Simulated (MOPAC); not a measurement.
# PM6-D3 run of SnBrF (SMILES [F][Sn][Br])

Aim: the vertical ionisation energy of SnBrF at PM6-D3, from 2 runs. 

The results are computed with MOPAC 23.2.5.

2 further runs of the same task are left out: 2 set aside as unsound or not needed.

## (1) Starting point

The species is SnBrF (3 atoms), meant as a singlet with charge 0. SMILES: `[F][Sn][Br]`. Geometry: optimised at PM6-D3.

Bond lengths: F1–Sn2 1.987 Å, Sn2–Br3 2.454 Å. Angles: F1–Sn2–Br3 94.8°.

## (2) Vibrational wavenumbers at PM6-D3

mol.mop

```
FORCE THERMO(200,600,200) PM6-D3 AUX(PRECISION=6) THREADS=1
BrFSn charge 0

F -0.897826 1 1.276835 1 -0.351039 1
Sn -0.622593 1 -0.689688 1 -0.415554 1
Br 1.526605 1 -0.636283 1 0.768083 1
```

The run is started by

```bash
$ mopac mol.mop
```

mol.out:

```text
MOPAC v23.2.5
PM6-D3 CALCULATION RESULTS
[...]
           Empirical Formula: F Sn Br  =     3 atoms
      MOLECULAR POINT GROUP   :   Cs
[...]
 DIPOLE           X         Y         Z       TOTAL
 POINT-CHG.     4.603    -4.174     0.000     6.214
 HYBRID        -2.074     2.287     0.000     3.087
 SUM            2.529    -1.887     0.000     3.155
          GRADIENT NORM =   0.00342
[...]
          ZERO POINT ENERGY       1.344 KCAL/MOL
[...]
 FREQUENCY           127.85         F 1 -- Sn2         +75.4% ( 88.4%)      2.3%
[...]
 FREQUENCY           225.39         Sn2 -- Br3         +83.8% ( 99.6%)     99.9%
[...]
 FREQUENCY           586.59         F 1 -- Sn2         +98.1% (100.0%)    100.0%
[...]
   TEMP. (K)   PARTITION FUNCTION   H.O.F.    ENTHALPY  HEAT CAPACITY ENTROPY
                                   KCAL/MOL   CAL/MOLE    CAL/K/MOL  CAL/K/MOL
 298.00  VIB.     0.3479D+01                   860.3397     4.7872     5.3644
         ROT.     0.2077D+06                   888.2803     2.9808    27.3116
         INT.     0.7225D+06                  1748.6200     7.7680    32.6761
         TRA.     0.3103D+28                  1480.4672     4.9680    42.0332
         TOT.                      -65.813    3229.0871    12.7361    74.7093
 200.00  VIB.     0.2103D+01                   426.0381     3.9923     3.6077
         ROT.     0.1142D+06                   596.1613     2.9808    26.1229
[...]
           FORCE CONSTANT IN CARTESIAN COORDINATES (Millidynes/A)
    ATOM   CHEMICAL       X               Y               Z
   NUMBER   SYMBOL  FORCE CONSTANT  FORCE CONSTANT  FORCE CONSTANT
      1       F        3.325978        0.136746        0.002093
      2      Sn        3.357486        1.532945        0.004453
      3      Br        0.099201        1.405841        0.001213
[...]
 * JOB ENDED NORMALLY *
[...]
```

Wall time 0.1 s (1 thread of AMD EPYC 7R43 (Zen 3), shared host).

## (3) The doublet cation: the energy at PM6-D3

run.mop

```
UHF DOUBLET 1SCF DISP CHARGE=1 PM6-D3 THREADS=1 AUX(PRECISION=6)


F     -0.897826 1     1.276835 1    -0.351039 1
Sn    -0.622593 1    -0.689688 1    -0.415554 1
Br     1.526605 1    -0.636283 1     0.768083 1
```

The run is started by

```bash
$ mopac run.mop
```

run.out:

```text
MOPAC v23.2.5
PM6-D3 CALCULATION RESULTS
[...]
           Empirical Formula: F Sn Br  =     3 atoms
      MOLECULAR POINT GROUP   :   Cs
[...]
     SCF FIELD WAS ACHIEVED
[...]
                              SUM =        149.97469 KCAL/MOL = FINAL HEAT OF FORMATION
          TOTAL ENERGY            =       -765.05329 EV
          ELECTRONIC ENERGY       =      -1262.33456 EV
          CORE-CORE REPULSION     =        497.28126 EV
          COSMO AREA              =        114.40 SQUARE ANGSTROMS
          COSMO VOLUME            =        105.23 CUBIC ANGSTROMS
          IONIZATION POTENTIAL    =         15.343522 EV
          ALPHA SOMO LUMO (EV)    =        -15.344 -6.866
          BETA  SOMO LUMO (EV)    =        -15.818 -9.303
          NO. OF ALPHA ELECTRONS  =          9
          NO. OF BETA  ELECTRONS  =          8
          MOLECULAR WEIGHT        =        217.5924         POINT GROUP:  Cs
[...]
                             CARTESIAN COORDINATES
   1    F       -0.897826000     1.276835000    -0.351039000
   2   Sn       -0.622593000    -0.689688000    -0.415554000
   3   Br        1.526605000    -0.636283000     0.768083000
           Empirical Formula: F Sn Br  =     3 atoms
      MOLECULAR POINT GROUP   :   Cs
[...]
              NET ATOMIC CHARGES AND DIPOLE CONTRIBUTIONS
  ATOM NO.   TYPE          CHARGE      No. of ELECS.   s-Pop       p-Pop       d-Pop
    1          F          -0.439909        7.4399     1.98050     5.45941
    2         Sn           1.543183        2.4568     1.44992     1.00690
    3         Br          -0.103273        7.1033     1.98467     5.11526     0.00335
 DIPOLE           X         Y         Z       TOTAL
 POINT-CHG.    -4.160    -5.101    -2.838     7.168
 HYBRID         0.183     0.859     0.194     0.899
 SUM           -3.977    -4.242    -2.644     6.388
[...]
                    (S**2)  =    0.757412
[...]
 * JOB ENDED NORMALLY *
[...]
```

It took 0.06 s on 1 thread of AMD EPYC 7R43 (Zen 3), shared host.

## (4) What came out

At PM6-D3:

```
                                          quantity           value
                  run 2, PM6-D3: heat of formation  -65.8 kcal/mol
         run 2, PM6-D3: lowest harmonic wavenumber        128 cm⁻¹
        run 2, PM6-D3: highest harmonic wavenumber        587 cm⁻¹
                  run 2, PM6-D3: zero-point energy      5.6 kJ/mol
                      doublet cation: total energy    -28.11519 Eh
        doublet cation: HOMO energy (over α and β)       -15.34 eV
        doublet cation: LUMO energy (over α and β)        -9.30 eV
                 doublet cation: dispersion energy    -1.03 kJ/mol
                 doublet cation: heat of formation  150.0 kcal/mol
                              doublet cation: ⟨S²⟩           0.757
vertical ionisation energy (to the doublet cation)        9.357 eV
```

What this shows: Removing an electron at fixed nuclei costs 9.36 eV (903 kJ/mol). All 3 modes (run 2, PM6-D3) are real, so the shape is a minimum at this level.
